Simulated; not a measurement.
# Te2P3: structure types compared, part 3 of 4

2 trial structures of Te2P3 are relaxed, then compared.

DFT PBE, scalar-relativistic, plane waves, PAW. Earlier steps stand in the parts before.

### 4 Full relaxation (candidate A)

input.yaml reads:

```yaml
crystal:
  lattice:
    - [3.537605006, 0.0, 0.0]
    - [-1.768802503, 3.0636558037, 0.0]
    - [0.0, 0.0, 11.7959686054]
  atoms:
    - { symbol: Te, position: [0.3333333333, 0.6666666667, 0.1506148614] }
    - { symbol: Te, position: [0.6666666667, 0.3333333333, 0.8493851386] }
    - { symbol: P, position: [0.0, 0.0, 0.0] }
    - { symbol: P, position: [0.3333333333, 0.6666666667, 0.5490881526] }
    - { symbol: P, position: [0.6666666667, 0.3333333333, 0.4509118474] }
basis:
  ecutwfc: 420
kpoints:
  mp_grid: { grid: [12, 12, 4] }
hamiltonian:
  xc: pbe
scf:
  occupations: { method: gaussian, width: 0.1 }
output:
  forces: true
  stress: true
  eigenvalues: true
relax:
  adjacent_minimum: "off"
  f_tol: 0.01
  max_steps: 80
  cell: { stress_tol: 0.05 }
```

Run with:

```console
dft run input.yaml --threads 1 --pin off --max-ram 2560MiB --backend cpu --events-out ev --progress --plain --runs-dir out
```

Log:

```text
Warning: RAYON_NUM_THREADS=1 ignored (pool sized by the plan → 1); use --threads N
Engine: dft, x86_64-unknown-linux-gnu
Pseudopotentials: kind: paw
Pseudopotential: Te, paw, valence charge 16, recommended cutoff 420 eV (normal), Te.paw
Pseudopotential: P, paw, valence charge 5, recommended cutoff 420 eV (normal), P.paw
Functional definition: PBE
  parameter kappa = 0.804
  parameter beta = 0.06672455060314922
  exchange = pbe_x(kappa = kappa, mu = beta*pi^2/3)
  correlation = pbe_c(beta = beta)
Crystal: 5 atoms, lattice volume = 127.845 Å³
Basis set: ecut = 420 eV, 2457 PW (Γ), exchange–correlation on 48×48×160 points (8 copies of the dense FFT grid, shifted against one another)
Bands: 29, of which v1, the nominal top of the filled ones, is band 24 counted from 1 (23 counted from 0)
Symmetry: 12 space group operations
Space group: P-3m1 (ITA 164), of the structure as read, at distance tolerance 5.0e-5 Å
k-points: 69 of 576
Non-local potential: Te, projectors of the file, l = 0: 2, l = 1: 2, l = 2: 2, l = 3: 2
Non-local potential: P, projectors of the file, l = 0: 2, l = 1: 2, l = 2: 2
PAW form: soft (Blöchl's): semilocal exchange-correlation on the pseudo side does not see the compensation charge
PAW one-centre angular grid: Te, 590 points (default); XC on 64 Gauss nodes
PAW one-centre angular grid: P, 110 points (default); XC on 64 Gauss nodes
Initial density: superposition of atomic densities (neutral atoms: chi_scale 0, normalization atom), corrected by the library's trained network
Initial wavefunctions: pseudopotential atomic-orbital guess
Functional: x = pbe(κ = 0.804, μ = 0.2195149727645171), c = pbe(β = 0.06672455060314922)
SCF iter   1: F=—  HF=-16226.026916 eV  |F-HF|=—  |Δ(HF+E_count)|=         —  Δρ=2.53e-3  dr2=2.58e-2  ethr=1.77e-3  ⟨swp⟩=8.1  Hψ=9944  notcnv=0
preconditioner: auto → LDOS  [metal: Δε(μ)=0.046 eV  Ē_g=8.189 eV  σ=0.100 eV  W_gap=0.25  n_scr=26 (ndim 8)  ℏωp=17.1 eV  f_vac=0.018  D(μ)=1.97/eV (n_scr^D=6)  β→1.0]
SCF iter   2: F=—  HF=-16226.025132 eV  |F-HF|=—  |Δ(HF+E_count)|=   1.78e-3  Δρ=1.42e-3  dr2=2.01e-2  ethr=5.49e-5  ⟨swp⟩=2.9  Hψ=4697  notcnv=0  defer=2
SCF iter   3: F=—  HF=-16226.023232 eV  |F-HF|=—  |Δ(HF+E_count)|=   1.90e-3  Δρ=3.59e-4  dr2=6.80e-4  ethr=4.27e-5  ⟨swp⟩=1.2  Hψ=1941  notcnv=0  defer=2
SCF iter   4: F=—  HF=-16226.023298 eV  |F-HF|=—  |Δ(HF+E_count)|=   6.59e-5  Δρ=1.52e-4  dr2=3.93e-5  ethr=1.45e-6  ⟨swp⟩=2.9  Hψ=3639  notcnv=0  defer=2
SCF iter   5: F=—  HF=-16226.023269 eV  |F-HF|=—  |Δ(HF+E_count)|=   2.95e-5  Δρ=4.00e-5  dr2=6.91e-6  ethr=8.36e-8  ⟨swp⟩=2.0  Hψ=3573  notcnv=0  defer=2
SCF iter   6: F=—  HF=-16226.023269 eV  |F-HF|=—  |Δ(HF+E_count)|=   1.36e-7  Δρ=1.64e-5  dr2=1.08e-6  ethr=1.47e-8  ⟨swp⟩=2.7  Hψ=3564  notcnv=0  defer=2
SCF iter   7: F=-16226.023269 eV  HF=-16226.023269 eV  |F-HF|=1.62e-8  |Δ(HF+E_count)|=   1.32e-7  Δρ=3.83e-6  dr2=2.96e-8  ethr=2.13e-10  ⟨swp⟩=8.8  Hψ=11594  notcnv=0
SCF 1 converged in 7 iterations: F = -16226.023269 eV  dr2 = 2.96e-8
relax step   1: F+E_penalty+E_count = -16226.02326868 eV  Δ(F+E_penalty+E_count) = +0.000e0 eV  max|allowed force component| = 2.910e-1 eV/Å  Δτ_max = 0.0000 Å  P = +0.460 GPa  Ω = 127.845 Å³  (7 SCF iters, dr2 threshold 1.00e-7 eV, accepted)
Crystal: 5 atoms, lattice volume = 127.321 Å³
Basis set: ecut = 420 eV, 2445 PW (Γ), exchange–correlation on 48×48×160 points (8 copies of the dense FFT grid, shifted against one another)
Initial density: handed on by an earlier stage of this run
Initial wavefunctions: those handed on with the density
iter 1 solved again at ethr=5.90e-6 eV; its pass at ethr=3.10e-3 eV (dr2=2.77e-3 eV) is discarded
SCF iter   1: F=—  HF=-16226.026145 eV  |F-HF|=—  |Δ(HF+E_count)|=         —  Δρ=1.01e-3  dr2=2.78e-3  ethr=5.90e-6  ⟨swp⟩=2.5  Hψ=10962  notcnv=0
preconditioner: auto → LDOS  [metal: Δε(μ)=0.019 eV  Ē_g=8.147 eV  σ=0.100 eV  W_gap=0.10  n_scr=26 (ndim 8)  ℏωp=17.1 eV  f_vac=0.015  D(μ)=1.92/eV (n_scr^D=6)  β→1.0]
SCF iter   2: F=—  HF=-16226.025582 eV  |F-HF|=—  |Δ(HF+E_count)|=   5.63e-4  Δρ=5.22e-4  dr2=7.54e-4  ethr=5.90e-6  ⟨swp⟩=2.0  Hψ=2908  notcnv=0
SCF iter   3: F=—  HF=-16226.025371 eV  |F-HF|=—  |Δ(HF+E_count)|=   2.11e-4  Δρ=8.09e-5  dr2=2.35e-5  ethr=1.61e-6  ⟨swp⟩=2.0  Hψ=2881  notcnv=0
SCF iter   4: F=—  HF=-16226.025357 eV  |F-HF|=—  |Δ(HF+E_count)|=   1.43e-5  Δρ=3.68e-5  dr2=3.21e-6  ethr=5.01e-8  ⟨swp⟩=2.9  Hψ=3759  notcnv=0
SCF iter   5: F=-16226.025356 eV  HF=-16226.025356 eV  |F-HF|=2.42e-8  |Δ(HF+E_count)|=   6.43e-7  Δρ=6.89e-6  dr2=1.03e-7  ethr=1.06e-9  ⟨swp⟩=9.0  Hψ=9391  notcnv=0
SCF 2 converged in 5 iterations: F = -16226.025356 eV  dr2 = 1.03e-7
relax step   2: F+E_penalty+E_count = -16226.02535607 eV  Δ(F+E_penalty+E_count) = -2.087e-3 eV  max|allowed force component| = 6.786e-2 eV/Å  Δτ_max = 0.0165 Å  P = +0.187 GPa  Ω = 127.321 Å³  energy of the carried Pulay correction = +7.451e-5 eV  (5 SCF iters, dr2 threshold 5.00e-7 eV, accepted)
Crystal: 5 atoms, lattice volume = 128.829 Å³
Basis set: ecut = 420 eV, 2493 PW (Γ), exchange–correlation on 48×48×160 points (8 copies of the dense FFT grid, shifted against one another)
iter 1 solved again at ethr=1.63e-6 eV; its pass at ethr=3.10e-3 eV (dr2=7.67e-4 eV) is discarded
SCF iter   1: F=—  HF=-16226.027588 eV  |F-HF|=—  |Δ(HF+E_count)|=         —  Δρ=5.83e-4  dr2=7.53e-4  ethr=1.63e-6  ⟨swp⟩=3.1  Hψ=12067  notcnv=0
preconditioner: auto → LDOS  [metal: Δε(μ)=0.022 eV  Ē_g=8.124 eV  σ=0.100 eV  W_gap=0.12  n_scr=38 (ndim 8)  ℏωp=17.0 eV  f_vac=0.018  D(μ)=2.24/eV (n_scr^D=6)  β→1.0]
SCF iter   2: F=—  HF=-16226.027451 eV  |F-HF|=—  |Δ(HF+E_count)|=   1.36e-4  Δρ=2.55e-4  dr2=1.86e-4  ethr=1.60e-6  ⟨swp⟩=2.0  Hψ=2911  notcnv=0
SCF iter   3: F=—  HF=-16226.027390 eV  |F-HF|=—  |Δ(HF+E_count)|=   6.08e-5  Δρ=5.89e-5  dr2=9.14e-6  ethr=3.96e-7  ⟨swp⟩=2.9  Hψ=3709  notcnv=0
SCF iter   4: F=—  HF=-16226.027390 eV  |F-HF|=—  |Δ(HF+E_count)|=   5.02e-7  Δρ=2.37e-5  dr2=9.13e-7  ethr=1.95e-8  ⟨swp⟩=2.2  Hψ=3606  notcnv=0
SCF iter   5: F=-16226.027390 eV  HF=-16226.027390 eV  |F-HF|=3.97e-8  |Δ(HF+E_count)|=   7.13e-8  Δρ=4.79e-6  dr2=8.64e-8  ethr=9.67e-10  ⟨swp⟩=8.4  Hψ=9125  notcnv=0
SCF 3 converged in 5 iterations: F = -16226.027390 eV  dr2 = 8.64e-8
relax step   3: F+E_penalty+E_count = -16226.02738982 eV  Δ(F+E_penalty+E_count) = -2.034e-3 eV  max|allowed force component| = 2.401e-2 eV/Å  Δτ_max = 0.0172 Å  P = -0.105 GPa  Ω = 128.829 Å³  energy of the carried Pulay correction = -1.392e-4 eV  (5 SCF iters, dr2 threshold 4.54e-7 eV, accepted)
Crystal: 5 atoms, lattice volume = 128.526 Å³
iter 1 solved again at ethr=9.96e-8 eV; its pass at ethr=3.10e-3 eV (dr2=4.68e-5 eV) is discarded
SCF iter   1: F=—  HF=-16226.027654 eV  |F-HF|=—  |Δ(HF+E_count)|=         —  Δρ=1.24e-4  dr2=4.71e-5  ethr=9.96e-8  ⟨swp⟩=3.1  Hψ=11293  notcnv=0
preconditioner: auto → LDOS  [metal: Δε(μ)=0.044 eV  Ē_g=8.133 eV  σ=0.100 eV  W_gap=0.24  n_scr=38 (ndim 8)  ℏωp=17.0 eV  f_vac=0.017  D(μ)=2.31/eV (n_scr^D=6)  β→1.0]
SCF iter   2: F=—  HF=-16226.027629 eV  |F-HF|=—  |Δ(HF+E_count)|=   2.57e-5  Δρ=3.24e-5  dr2=2.84e-6  ethr=9.96e-8  ⟨swp⟩=2.0  Hψ=2777  notcnv=0
SCF iter   3: F=—  HF=-16226.027629 eV  |F-HF|=—  |Δ(HF+E_count)|=   1.86e-7  Δρ=1.06e-5  dr2=3.39e-7  ethr=6.04e-9  ⟨swp⟩=2.0  Hψ=3412  notcnv=0
SCF iter   4: F=-16226.027629 eV  HF=-16226.027629 eV  |F-HF|=1.22e-8  |Δ(HF+E_count)|=   4.97e-8  Δρ=4.10e-6  dr2=2.95e-8  ethr=1.27e-10  ⟨swp⟩=8.2  Hψ=9965  notcnv=0
SCF 4 converged in 4 iterations: F = -16226.027629 eV  dr2 = 2.95e-8
relax step   4: F+E_penalty+E_count = -16226.02762851 eV  Δ(F+E_penalty+E_count) = -2.387e-4 eV  max|allowed force component| = 1.318e-3 eV/Å  Δτ_max = 0.0022 Å  P = +0.005 GPa  Ω = 128.526 Å³  energy of the carried Pulay correction = -9.641e-5 eV  (4 SCF iters, dr2 threshold 5.98e-8 eV, accepted)
Initial wavefunctions: pseudopotential atomic-orbital guess (no wavefunctions were taken with the density)
iter 1 solved again at ethr=4.91e-7 eV; its pass at ethr=3.10e-3 eV (dr2=2.31e-4 eV) is discarded
SCF iter   1: F=—  HF=-16226.027615 eV  |F-HF|=—  |Δ(HF+E_count)|=         —  Δρ=6.83e-5  dr2=1.62e-7  ethr=4.91e-7  ⟨swp⟩=4.1  Hψ=15424  notcnv=0
eigensolver tolerance schedule: the retry pair's looser diagonalisation over-reported the residual by 1421.88 of it (diagonalisation noise at 0.29 of the residual, at the tolerance the schedule requests for it); recorded, not acted on — ethr = c·dr2/N_el stays at c = 1.0e-1
preconditioner: auto → LDOS  [metal: Δε(μ)=0.041 eV  Ē_g=8.133 eV  σ=0.100 eV  W_gap=0.23  n_scr=38 (ndim 8)  ℏωp=17.0 eV  f_vac=0.017  D(μ)=2.29/eV (n_scr^D=6)  β→1.0]
SCF iter   2: F=—  HF=-16226.027730 eV  |F-HF|=—  |Δ(HF+E_count)|=   1.15e-4  Δρ=5.01e-6  dr2=5.16e-8  ethr=3.45e-10  ⟨swp⟩=3.9  Hψ=5049  notcnv=0
SCF iter   3: F=—  HF=-16226.027730 eV  |F-HF|=—  |Δ(HF+E_count)|=   7.89e-8  Δρ=2.84e-6  dr2=1.21e-8  ethr=1.10e-10  ⟨swp⟩=2.0  Hψ=3620  notcnv=0
SCF iter   4: F=—  HF=-16226.027730 eV  |F-HF|=—  |Δ(HF+E_count)|=   6.04e-8  Δρ=5.84e-7  dr2=3.49e-10  ethr=2.58e-11  ⟨swp⟩=2.0  Hψ=3493  notcnv=0
SCF iter   5: F=-16226.027730 eV  HF=-16226.027730 eV  |F-HF|=9.82e-11  |Δ(HF+E_count)|=   3.63e-9  Δρ=1.33e-7  dr2=3.41e-11  ethr=1.00e-12  ⟨swp⟩=8.4  Hψ=10256  notcnv=0
SCF 5 converged in 5 iterations: F = -16226.027730 eV  dr2 = 3.41e-11
relax step   5: F+E_penalty+E_count = -16226.02772967 eV  Δ(F+E_penalty+E_count) = -1.012e-4 eV  max|allowed force component| = 1.288e-3 eV/Å  Δτ_max = 0.0000 Å  P = +0.005 GPa  Ω = 128.526 Å³  stress off target by 2.02e-2 GPa  SCF on the basis re-selected at this cell (its energy is not comparable with the rows above)  (5 SCF iters)
basis re-selected at this cell: Δ(F+E_penalty+E_count) = -1.012e-4 eV, ΔP = +0.000 GPa vs the last step (what re-selecting the basis moved, of the pressure what is left beyond the Pulay correction that the steps carried, after the strain that the cell walked since its last selection, with what the two solves' SCF thresholds leave and, on support functions, any second-order correction that the steps lacked; it is no measure of the basis error at this ecutwfc). This SCF's stress stands 2.02e-2 GPa from its target on what of the cell is left free (relax.cell.stress_tol is 5.00e-2 GPa) and its largest allowed force component is 1.29e-3 eV/Å (relax.f_tol is 1.00e-2 eV/Å): within both
SCF converged after 5 iterations
Free energy (F): -16226.027730 eV
Harris-Foulkes:  -16226.027730 eV  (|F-HF|=9.82e-11)
Internal energy: -16226.016291 eV  (E = F + TS)
E sigma→0 (E₀):  -16226.022010 eV
Entropy (-TS):   -0.011439 eV (-2.288 meV/atom)
Fermi energy:    7.911828 eV
--- Per-component energies (eV) ---
  E_band       = -535.477385
  E_kinetic    = 566.460547
  E_local      = -4570.020669  (includes V_loc(G=0)·N_el)
  E_nonlocal   = -519.425179
  E_hartree    = 2578.367913
  E_xc         = -430.434402
  E_vxc        = -387.199682  (∫ρ·V_xc dr)
  E_paw        = -11032.258074  (= ΣΔE_a)
  E_vpaw       = -782.027889  (= ΣTr[D̂ρ^β])
  E_aug_tail   = -0.000357  (compensation charges beyond the density's cutoff)
  E_ewald      = -2818.706070
  E_smearing   = -0.011439  (= −TS)
  E_closure    = -0.000000  (closes the sum)
  Σ components = -16226.027730   (vs F -16226.027730, Δ=0.00e0)
--- Forces (eV/Å), atoms counted from 1 ---
  atom   1  Te    -0.00000000     0.00000000     0.00128845
  atom   2  Te    -0.00000000    -0.00000000    -0.00128845
  atom   3  P      0.00000000    -0.00000000     0.00000000
  atom   4  P      0.00000000     0.00000000     0.00029178
  atom   5  P     -0.00000000    -0.00000000    -0.00029178
  max |Σ_I F_I| component: 5.67e-17 eV/Å
--- Stress (GPa, compression-positive) ---
       -0.001895      -0.000000       0.000000
       -0.000000      -0.001895       0.000000
        0.000000       0.000000       0.020161
  P = ⅓ Tr σ = 0.0055 GPa (0.055 kbar)
--- Band table (eV; the first three rows and the last of 69) ---
  k-point 0: bands = ["-29.2095", "-29.2095", "-29.2093", "-29.2093", "-29.1978", "-29.1964", "-29.1912", "-29.1912", "-29.1903", "-29.1903", "-6.9117", "-6.6738", "-4.8001", "-0.6604", "0.4616", "4.3348", "5.5249", "5.5249", "6.2265", "6.8676", "6.8676", "8.2052", "8.7177", "8.7177", "8.7765", "9.5022", "9.5022", "10.6642", "10.6642"]
  k-point 1: bands = ["-29.2095", "-29.2095", "-29.2093", "-29.2093", "-29.1978", "-29.1964", "-29.1912", "-29.1912", "-29.1903", "-29.1903", "-6.9072", "-6.6800", "-4.7952", "-0.7201", "0.5658", "4.1214", "5.5249", "5.5249", "6.5865", "6.8678", "6.8678", "8.0675", "8.6771", "8.7167", "8.7167", "9.5028", "9.5028", "10.6655", "10.6655"]
  k-point 2: bands = ["-29.2095", "-29.2095", "-29.2093", "-29.2093", "-29.1978", "-29.1964", "-29.1912", "-29.1912", "-29.1903", "-29.1903", "-6.9026", "-6.6865", "-4.7904", "-0.7728", "0.6660", "3.9385", "5.5249", "5.5249", "6.8679", "6.8679", "7.0384", "7.7779", "8.6070", "8.7157", "8.7157", "9.5034", "9.5034", "10.6667", "10.6667"]
  k-point 68: bands = ["-29.2008", "-29.1998", "-29.1985", "-29.1985", "-29.1963", "-29.1959", "-29.1959", "-29.1946", "-29.1859", "-29.1859", "-3.0984", "-3.0984", "-2.8641", "-2.8641", "-2.8310", "1.6741", "2.3357", "2.6252", "2.6252", "4.6216", "4.6216", "5.7953", "5.7953", "6.4649", "9.0386", "9.9450", "9.9450", "10.2512", "11.9615"]
--- Relaxed structure (4 steps of the walk, 4 accepted, 1 SCFs on fresh bases) ---
  F+E_penalty+E_count = -16226.02772967 eV   max|allowed force component| = 1.288e-3 eV/Å   (the final SCF, on the basis selected at the relaxed cell)
  cell:  # Å, volume = 128.5257 Å³
    - [3.543264993909863, 5.409812050792003e-34, 1.6855810088246876e-18]
    - [-1.7716324969549315, 3.0685574970660556, -8.427905044123441e-19]
    - [5.6204863540155185e-18, -1.8038750229196226e-33, 11.820938054001484]
  atoms:
    - { symbol: Te, position: [0.33333333333333326, 0.6666666666666665, 0.1504946490422958] }
    - { symbol: Te, position: [0.6666666666666665, 0.33333333333333326, 0.8495053509577039] }
    - { symbol: P, position: [-4.542401389833869e-34, -4.75669293358902e-34, 7.353035320824263e-20] }
    - { symbol: P, position: [0.33333333333333326, 0.6666666666666665, 0.5500993227382687] }
    - { symbol: P, position: [0.6666666666666665, 0.33333333333333326, 0.44990067726173116] }
```

Wall time 93 s (1 thread of AMD EPYC 7R43 (Zen 3), shared host); peak memory 0.55 GiB.

Relaxation path:

| step | energy from step 1 (eV/cell) | largest force component (eV/Å) | pressure (GPa) | volume (Å³) |
| --- | --- | --- | --- | --- |
| 1 | 0.0000 | 0.2910 | 0.46 | 127.84 |
| 2 | -0.0021 | 0.0679 | 0.19 | 127.32 |
| 3 | -0.0041 | 0.0240 | -0.10 | 128.83 |
| 4 | -0.0044 | 0.0013 | 0.00 | 128.53 |
| 5 | -0.0045 | 0.0013 | 0.01 | 128.53 |

Step 1 is the start. Step 5 repeats the geometry before it on a plane-wave basis chosen anew for that cell, so its energy need not be comparable with the rows above.

|  | before | after | change |
| --- | --- | --- | --- |
| a (Å) | 3.538 | 3.543 | +0.2 % |
| b (Å) | 3.538 | 3.543 | +0.2 % |
| c (Å) | 11.796 | 11.821 | +0.2 % |
| volume (Å³/atom) | 25.57 | 25.71 | +0.5 % |
| shortest distance (Å) | 2.348 | 2.364 | +0.7 % |
| space group (0.01 Å) | P-3m1 | P-3m1 | same |

The run keeps the 12 symmetry operations of the start, so it could not have lowered the symmetry.

### 5 Changing settings: dispersion d4

input.yaml reads:

```yaml
crystal:
  lattice:
    - [3.5432649939, 0.0, 0.0]
    - [-1.771632497, 3.0685574971, 0.0]
    - [0.0, 0.0, 11.820938054]
  atoms:
    - { symbol: Te, position: [0.3333333333, 0.6666666667, 0.150494649] }
    - { symbol: Te, position: [0.6666666667, 0.3333333333, 0.849505351] }
    - { symbol: P, position: [0.0, 0.0, 0.0] }
    - { symbol: P, position: [0.3333333333, 0.6666666667, 0.5500993227] }
    - { symbol: P, position: [0.6666666667, 0.3333333333, 0.4499006773] }
basis:
  ecutwfc: 420
kpoints:
  mp_grid: { grid: [12, 12, 4] }
hamiltonian:
  xc: pbe
  dispersion: d4
scf:
  occupations: { method: gaussian, width: 0.1 }
output:
  forces: true
  eigenvalues: true
  stress: true
```

Run with:

```console
dft run input.yaml --threads 1 --pin off --max-ram 2560MiB --backend cpu --events-out ev --progress --plain --runs-dir out
```

Log (excerpt; [...] marks lines left out):

```text
Warning: RAYON_NUM_THREADS=1 ignored (pool sized by the plan → 1); use --threads N
[...]
[... 4 set-up lines as earlier in the session ...]
[...]
Crystal: 5 atoms, lattice volume = 128.526 Å³
[...]
  atom   2  Te    -0.00000000    -0.00000000     0.02802534
  atom   3  P     -0.00000000     0.00000000     0.00000000
  atom   4  P     -0.00000000     0.00000000     0.02720841
  atom   5  P      0.00000000    -0.00000000    -0.02720841
[...]
--- Stress (GPa, compression-positive) ---
       -2.431649      -0.000000       0.000000
       -0.000000      -2.431649       0.000000
        0.000000       0.000000      -2.364912
  P = ⅓ Tr σ = -2.4094 GPa (-24.094 kbar)
--- Band table (eV; the first three rows and the last of 69) ---
[...]
```

Wall time 17 s (1 thread of AMD EPYC 7R43 (Zen 3), shared host); peak memory 0.53 GiB.

| run | ending | energy change | pressure (GPa) | gap (eV) | force (eV/Å) | cycles | time |
| --- | --- | --- | --- | --- | --- | --- | --- |
| step 4 | converged | 0 | 0.0 | 0.00 | 0.00 | - | 93 s |
| variant | converged | -413.0 meV/atom (offset of the dispersion model) | -2.4 | 0.00 | 0.03 | 7 | 17 s |

Changing the dispersion term moves the energy by -413.0 meV/atom, and the pressure goes from 0.0 to -2.4 GPa and the largest force goes from 0.00 to 0.03 eV/Å. The dispersion term adds attraction between atoms and pulls the pressure down.

### 6 Candidate B: Mg3P2 type (Pn-3m, No. 224)

The structure is cubic, space group Pn-3m (No. 224). Conventional cell: a = 6.460 Å, b = 6.460 Å, c = 6.460 Å, α = 90.00°, β = 90.00°, γ = 90.00°. Around Te (site symmetry -3m) lie 6 P at 2.80 Å. Around P (site symmetry -42m) lie 4 Te at 2.80 Å.

```cif
data_structure
_symmetry_space_group_name_H-M 'P 1'
_symmetry_Int_Tables_number 1
_cell_length_a 6.4599
_cell_length_b 6.4599
_cell_length_c 6.4599
_cell_angle_alpha 90.000
_cell_angle_beta 90.000
_cell_angle_gamma 90.000
_cell_volume 269.57
loop_
_atom_site_label
_atom_site_type_symbol
_atom_site_fract_x
_atom_site_fract_y
_atom_site_fract_z
_atom_site_occupancy
Te1 Te 0.25000 0.25000 0.25000 1
Te2 Te 0.25000 0.75000 0.75000 1
Te3 Te 0.75000 0.75000 0.25000 1
Te4 Te 0.75000 0.25000 0.75000 1
P1 P 0.00000 0.50000 0.50000 1
P2 P 0.00000 0.50000 0.00000 1
P3 P 0.50000 0.00000 0.50000 1
P4 P 0.00000 0.00000 0.50000 1
P5 P 0.50000 0.00000 0.00000 1
P6 P 0.50000 0.50000 0.00000 1
```

### 7 Probe: one point at the start (candidate B)

input.yaml reads:

```yaml
crystal:
  lattice:
    - [6.4599073018, 0.0, 0.0]
    - [0.0, 6.4599073018, 0.0]
    - [0.0, 0.0, 6.4599073018]
  atoms:
    - { symbol: Te, position: [0.25, 0.25, 0.25] }
    - { symbol: Te, position: [0.25, 0.75, 0.75] }
    - { symbol: Te, position: [0.75, 0.75, 0.25] }
    - { symbol: Te, position: [0.75, 0.25, 0.75] }
    - { symbol: P, position: [0.0, 0.5, 0.5] }
    - { symbol: P, position: [0.0, 0.5, 0.0] }
    - { symbol: P, position: [0.5, 0.0, 0.5] }
    - { symbol: P, position: [0.0, 0.0, 0.5] }
    - { symbol: P, position: [0.5, 0.0, 0.0] }
    - { symbol: P, position: [0.5, 0.5, 0.0] }
basis:
  ecutwfc: 420
kpoints:
  mp_grid: { grid: [4, 4, 4] }
hamiltonian:
  xc: pbe
scf:
  occupations: { method: gaussian, width: 0.1 }
  lower_state_search: "off"
output:
  forces: true
  stress: true
  eigenvalues: true
```

Run with:

```console
dft run input.yaml --threads 1 --pin off --max-ram 2560MiB --backend cpu --events-out ev --progress --plain --runs-dir out
```

Log (excerpt; [...] marks lines left out):

```text
[...]
SCF converged after 6 iterations
Free energy (F): -32447.069862 eV
[...]
E sigma→0 (E₀):  -32447.055421 eV
Entropy (-TS):   -0.028880 eV (-2.888 meV/atom)
Fermi energy:    7.140290 eV
[...]
--- Forces (eV/Å), atoms counted from 1 ---
  atom   1  Te     0.00000000    -0.00000000    -0.00000000
  atom   2  Te     0.00000000    -0.00000000     0.00000000
  atom   3  Te     0.00000000    -0.00000000    -0.00000000
[...]
  atom   5  P      0.00000000    -0.00000000    -0.00000000
  atom   6  P      0.00000000    -0.00000000    -0.00000000
  atom   7  P      0.00000000     0.00000000     0.00000000
  atom   8  P      0.00000000    -0.00000000    -0.00000000
[...]
--- Stress (GPa, compression-positive) ---
       -0.385065      -0.000000      -0.000000
        0.000000      -0.385065       0.000000
        0.000000       0.000000      -0.385065
  P = ⅓ Tr σ = -0.3851 GPa (-3.851 kbar)
--- Band table (eV; the first three rows and the last of 10) ---
[...]
```

It took 12 s on 1 thread of AMD EPYC 7R43 (Zen 3), shared host; peak memory 0.55 GiB.

From the probe: pressure -0.4 GPa, largest force 0.00 eV/Å, gap on this mesh none (metal). The gap decides the next run's mesh: 6×6×6 points.

[end of part 3 of 4]
